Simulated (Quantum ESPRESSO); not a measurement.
# WC4: single point with PBE

The system is WC4.

```
W C
1.0
    -1.68356    2.78368    3.21599
     1.68356   -2.78368    3.21599
     1.68356    2.78368   -3.21599
W C
1 4
Direct
  0.00000 0.00000 0.00000
  0.15080 0.34410 0.80670
  0.84920 0.65590 0.19330
  0.46260 0.65590 0.80670
  0.53740 0.34410 0.19330
```

The cell was built by a generator and needn't be a form met in nature.

| Item | Value |
| --- | --- |
| Program | Quantum ESPRESSO 7.5 |
| Task | single point |
| Functional | PBE |
| Potentials or basis | SSSP 1.3 efficiency PBE |
| Cutoff | 748 eV |
| Density cutoff | 5987 eV |
| k mesh | 9 × 9 × 9 |
| Occupations | fermi-dirac, width 0.05 eV |
| Spin | no spin polarisation |
| Mixing beta | 0.5 |
| Most SCF iterations | 120 |
| SCF threshold | 1e-09 Ry |

```yaml
Pressure: -43.3 GPa
Largest_force: 1.191 eV/Å
Band_gap_on_the_k_mesh: none (metal or under the smearing width)
```

Forces in eV/Å, atoms in the order of the input:
```
W    0.000  0.000  0.000
C    0.000 -1.093  0.474
C    0.000  1.093 -0.474
C    0.000 -1.093 -0.474
C    0.000  1.093  0.474
```

Stress tensor (GPa, compression positive):
```
-42.22   0.00   0.00
  0.00 -37.61   0.00
  0.00   0.00 -49.96
```

Levels at points of the mesh, in eV from the Fermi level:
| k point | band 13 | band 14 | band 15 | band 16 | band 17 | band 18 |
| --- | --- | --- | --- | --- | --- | --- |
| (0.00, 0.00, 0.00) | -2.23 | -1.07 | 0.16 | 0.71 | 1.80 | 2.03 |

It took 3 min on 1 thread of Intel(R) Xeon(R) Platinum 8488C (Sapphire Rapids) (shared host), peak memory 0.59 GiB.

Caveat: the pressure on the cell as given is tens of GPa; forces of over 1 eV/Å show positions far from the minimum, so gaps and moduli don't describe the material at rest. Spin-orbit coupling is left out, which matters for the levels of W.
